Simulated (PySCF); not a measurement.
# CBrF3 (bromofluoroform) at 6 levels

Aim: a comparison of 6 runs (HF/STO-3G, HF/3-21G, HF/def2-SVP, PBE/6-31G*, r2SCAN/aug-cc-pVDZ, BP86/def2-SVPD) of CBrF3 (bromofluoroform). 

Program for the calculation: PySCF 2.14.0.

1 further run of the same task is left out (set aside as unsound or not needed).

## 1. The system as given

CBrF3 has 5 atoms, charge 0, and is taken as a singlet. SMILES: `FC(F)(F)Br`. Geometry: relaxed at PBE0-D4/def2-TZVP.

Bond lengths: F1–C2 1.321 Å, C2–F3 1.321 Å, C2–F4 1.321 Å, C2–Br5 1.931 Å. Angles: F1–C2–F3 108.8°, F1–C2–F4 108.8°, F1–C2–Br5 110.1°, F3–C2–F4 108.8°, F3–C2–Br5 110.1°, F4–C2–Br5 110.1°.

## 2. Energy and gradient at HF/STO-3G (run 1)

Contents of job.py:

```python
# FC(F)(F)Br
import pyscf.grad
from pyscf import gto

mol = gto.M(
    atom='''
F      0.069920     0.102026     2.574695
C      0.077101    -0.176500     0.094316
F     -1.330027    -2.151170    -0.497754
F      2.417867    -0.600990    -0.660970
Br    -1.234860     2.826652    -1.510250
''',
    unit='bohr',
    max_memory=1860,
    basis='sto-3g',
    verbose=4,
)

mf = mol.RHF()
mf.conv_tol = 1e-10
mf.kernel()
if not mf.converged:
    mf = mf.newton().run(mf.mo_coeff, mf.mo_occ)

etot = mf.e_tot
print('Final energy', etot)
grad = mf.Gradients().kernel()
mf.analyze()
```

Run with:

```bash
$ OMP_NUM_THREADS=1 python job.py
```

The log of the run:

```text
PySCF version 2.14.0

[... 72 lines left out ...]
Nuclear Repulsion Energy =             368.321322285838676
[... 7 lines left out ...]
MO #2   energy= -63.2242767128806  occ= 2
[... 5 lines left out ...]
MO #8   energy= -26.01844067811    occ= 2
[... 5 lines left out ...]
MO #14  energy= -2.27954357162941  occ= 2
[... 5 lines left out ...]
MO #20  energy= -1.55519895888106  occ= 2
[... 5 lines left out ...]
MO #26  energy= -0.668405899707193 occ= 2
[... 5 lines left out ...]
MO #32  energy= -0.399288230496088 occ= 2
[... 5 lines left out ...]
MO #38  energy= 0.641904049112909  occ= 0
[... 46 lines left out ...]
Dipole moment(X, Y, Z, Debye):  0.17723, -0.40574,  0.21679
```

Wall time 6.3 s (1 thread of Intel Xeon at 2.50GHz (Skylake/Cascade Lake), shared host); peak memory 0.12 GiB.

## 3. Energy and gradient at HF/3-21G (run 2)

Contents of job.py:

```python
from pyscf import gto

molecule = gto.M(
    atom=[
    ('F', (0.037000, 0.053990, 1.362470)),
    ('C', (0.040800, -0.093400, 0.049910)),
    ('F', (-0.703820, -1.138350, -0.263400)),
    ('F', (1.279480, -0.318030, -0.349770)),
    ('Br', (-0.653460, 1.495800, -0.799190)),
],
    basis='3-21g',
    verbose=3,
    max_memory=1860,
    charge=0,
    spin=0,
)

myscf = molecule.RHF()
myscf.conv_tol = 1e-10
myscf.kernel()
if not myscf.converged:
    myscf = myscf.newton().run(myscf.mo_coeff, myscf.mo_occ)

etot = myscf.e_tot
print('E = %.10f Eh' % etot)
grad = myscf.nuc_grad_method().kernel()
dip = myscf.dip_moment()
pop, q = myscf.mulliken_pop()
```

Run with:

```bash
$ OMP_NUM_THREADS=1 python job.py
```

The log of the run:

```text
converged SCF energy = -2894.39982552647
E = -2894.3998255265 Eh
--------------- RHF gradients ---------------
         x                y                z
0 F    -0.0002401193    -0.0012298846    -0.0172153607
1 C     0.0020812416    -0.0047602726     0.0025408156
2 F     0.0092804464     0.0140883008     0.0036701674
3 F    -0.0162121893     0.0035501900     0.0047812013
4 Br     0.0050906205    -0.0116483337     0.0062231764
----------------------------------------------
Dipole moment(X, Y, Z, Debye): -0.29786,  0.68177, -0.36426
 ** Mulliken pop  **
pop of  0 F 1s            1.98559
pop of  0 F 2s            0.44798
pop of  0 F 3s            1.56488
pop of  0 F 2px           0.89953
pop of  0 F 2py           0.90149
pop of  0 F 2pz           0.65980
pop of  0 F 3px           1.02167
pop of  0 F 3py           1.02243
pop of  0 F 3pz           0.86327
pop of  1 C 1s            1.98485
pop of  1 C 2s            0.42222
pop of  1 C 3s            0.58025
pop of  1 C 2px           0.45538
pop of  1 C 2py           0.47393
pop of  1 C 2pz           0.45755
pop of  1 C 3px           0.18033
pop of  1 C 3py           0.33587
pop of  1 C 3pz           0.19852
pop of  2 F 1s            1.98559
pop of  2 F 2s            0.44798
pop of  2 F 3s            1.56488
pop of  2 F 2px           0.82711
pop of  2 F 2py           0.74561
pop of  2 F 2pz           0.88809
pop of  2 F 3px           0.97741
pop of  2 F 3py           0.91469
pop of  2 F 3pz           1.01527
pop of  3 F 1s            1.98559
pop of  3 F 2s            0.44798
pop of  3 F 3s            1.56488
pop of  3 F 2px           0.68639
pop of  3 F 2py           0.89429
pop of  3 F 2pz           0.88014
pop of  3 F 3px           0.88153
pop of  3 F 3py           1.01536
pop of  3 F 3pz           1.01048
pop of  4 Br 1s           1.99982
pop of  4 Br 2s           1.99709
pop of  4 Br 3s           2.00127
pop of  4 Br 4s           0.79649
pop of  4 Br 5s           1.15182
pop of  4 Br 2px          1.99681
pop of  4 Br 2py          1.99632
pop of  4 Br 2pz          1.99675
pop of  4 Br 3px          1.99186
pop of  4 Br 3py          1.98890
pop of  4 Br 3pz          1.99151
pop of  4 Br 4px          0.84061
pop of  4 Br 4py          0.68697
pop of  4 Br 4pz          0.82264
pop of  4 Br 5px          1.00218
pop of  4 Br 5py          0.60158
pop of  4 Br 5pz          0.95533
pop of  4 Br 3dxy         1.99830
pop of  4 Br 3dyz         1.99777
pop of  4 Br 3dz^2        1.99935
pop of  4 Br 3dxz         1.99943
pop of  4 Br 3dx2-y2      1.99844
 ** Mulliken atomic charges  **
charge of    0F =     -0.36663
charge of    1C =      0.91111
charge of    2F =     -0.36663
charge of    3F =     -0.36663
charge of    4Br =      0.18878
```

It took 5.4 s on 1 thread of Intel Xeon at 2.50GHz (Skylake/Cascade Lake), shared host; peak memory 0.13 GiB.

## 4. Energy and forces at HF/def2-SVP (run 3)

Contents of run.py:

```python
# FC(F)(F)Br
from pyscf import gto, scf

system = gto.Mole()
system.atom = '''
F        0.037000       0.053990       1.362470
C        0.040800      -0.093400       0.049910
F       -0.703820      -1.138350      -0.263400
F        1.279480      -0.318030      -0.349770
Br      -0.653460       1.495800      -0.799190
'''
system.max_memory = 1860
system.verbose = 3
system.spin = 0
system.basis = 'def2-svp'
system.build()

hf = scf.RHF(system)
hf.conv_tol = 1e-10
hf.kernel()
if not hf.converged:
    hf = hf.newton().run(hf.mo_coeff, hf.mo_occ)

e_final = hf.e_tot
print(f'total energy: {e_final:.8f} hartree')
grad = hf.nuc_grad_method().kernel()
hf.analyze()
```

Run with:

```bash
$ OMP_NUM_THREADS=1 python run.py
```

The log of the run:

```text
converged SCF energy = -2908.00501275213
total energy: -2908.00501275 hartree
[... 19 lines left out ...]
MO #11  energy= -7.49176576594402  occ= 2
[... 10 lines left out ...]
MO #22  energy= -1.09718918423985  occ= 2
[... 10 lines left out ...]
MO #33  energy= -0.45753464941573  occ= 2
[... 10 lines left out ...]
MO #44  energy= 0.696775576591858  occ= 0
[... 10 lines left out ...]
MO #55  energy= 1.45783507629653   occ= 0
[... 10 lines left out ...]
MO #66  energy= 2.25736943228177   occ= 0
[... 10 lines left out ...]
MO #77  energy= 3.5130711565425    occ= 0
[... 10 lines left out ...]
MO #88  energy= 4.24812561376344   occ= 0
[... 6 lines left out ...]
Dipole moment(X, Y, Z, Debye): -0.25910,  0.59308, -0.31688
```

Wall time 21 s (1 thread of Intel Xeon at 2.50GHz (Skylake/Cascade Lake), shared host); peak memory 0.18 GiB.

Runs 4 to 5 aren't shown in full; the table further down has their settings and results.

## 5. Energy and forces at BP86/def2-SVPD (run 6)

Contents of input.py:

```python
from pyscf import gto, dft

molecule = gto.M(
    atom='''
F      0.037000     0.053990     1.362470
C      0.040800    -0.093400     0.049910
F     -0.703820    -1.138350    -0.263400
F      1.279480    -0.318030    -0.349770
Br    -0.653460     1.495800    -0.799190
''',
    max_memory=1860,
    spin=0,
    verbose=3,
    basis='def2-svpd',
)

myscf = dft.RKS(molecule)
myscf.xc = 'bp86'
myscf.conv_tol = 1e-10
myscf.grids.level = 5
myscf.kernel()
if not myscf.converged:
    myscf = myscf.newton().run(myscf.mo_coeff, myscf.mo_occ)

etot = myscf.e_tot
print('E(%s) = %.9f' % ('BP86', etot))
grad = myscf.nuc_grad_method().kernel()
dip = myscf.dip_moment()
pop, q = myscf.mulliken_pop()
```

Run with:

```bash
$ OMP_NUM_THREADS=1 python input.py
```

The log of the run:

```text
converged SCF energy = -2911.5174976501
[... 9 lines left out ...]
Dipole moment(X, Y, Z, Debye): -0.11237,  0.25723, -0.13745
[... 136 lines left out ...]
charge of    4Br =     -0.15015
```

Wall time 1.9 min (1 thread of Intel Xeon at 2.50GHz (Skylake/Cascade Lake), shared host); peak memory 1.4 GiB.

## 6. All runs side by side

```
run                             level  integration grid   energy (Eh)  dipole moment (D)  HOMO energy (eV)  LUMO energy (eV)  wall time
  1                         HF/STO-3G                 –  -2876.191695               0.49             -9.45              8.41      6.3 s
  2                          HF/3-21G                 –  -2894.399826               0.83            -12.35              3.48      5.4 s
  3                       HF/def2-SVP                 –  -2908.005013               0.72            -12.45              3.58       21 s
  4  PBE/6-31G* (spherical functions)                 5  -2910.761594               0.14             -7.48             -1.64       63 s
  5                r2SCAN/aug-cc-pVDZ                 5  -2911.652239               0.24             -8.17             -1.85    2.6 min
  6                    BP86/def2-SVPD                 5  -2911.517498               0.31             -7.94             -2.22    1.9 min
```

## 7. Summary of results

| quantity | value |
| --- | --- |
| run 6: total energy | -2911.51750 Eh |
| run 6: dipole moment | 0.31 D |
| run 6: HOMO energy | -7.94 eV |
| run 6: LUMO energy | -2.22 eV |
| run 6: HOMO–LUMO gap | 5.72 eV |
| run 6: largest force on an atom | 1.097 eV/Å |

In words: The dipole moment (its size) runs from 0.14 D (PBE/6-31G*) to 0.83 D (HF/3-21G). The two ends differ in method and basis. The two dipoles point in opposite directions. The HOMO–LUMO gap runs from 5.72 eV (BP86/def2-SVPD) to 17.86 eV (HF/STO-3G). Totals of different functionals can't be ranked against each other. In run 1 the basis is minimal, so the values are rough. All runs together took 6.2 min, the longest 2.6 min.
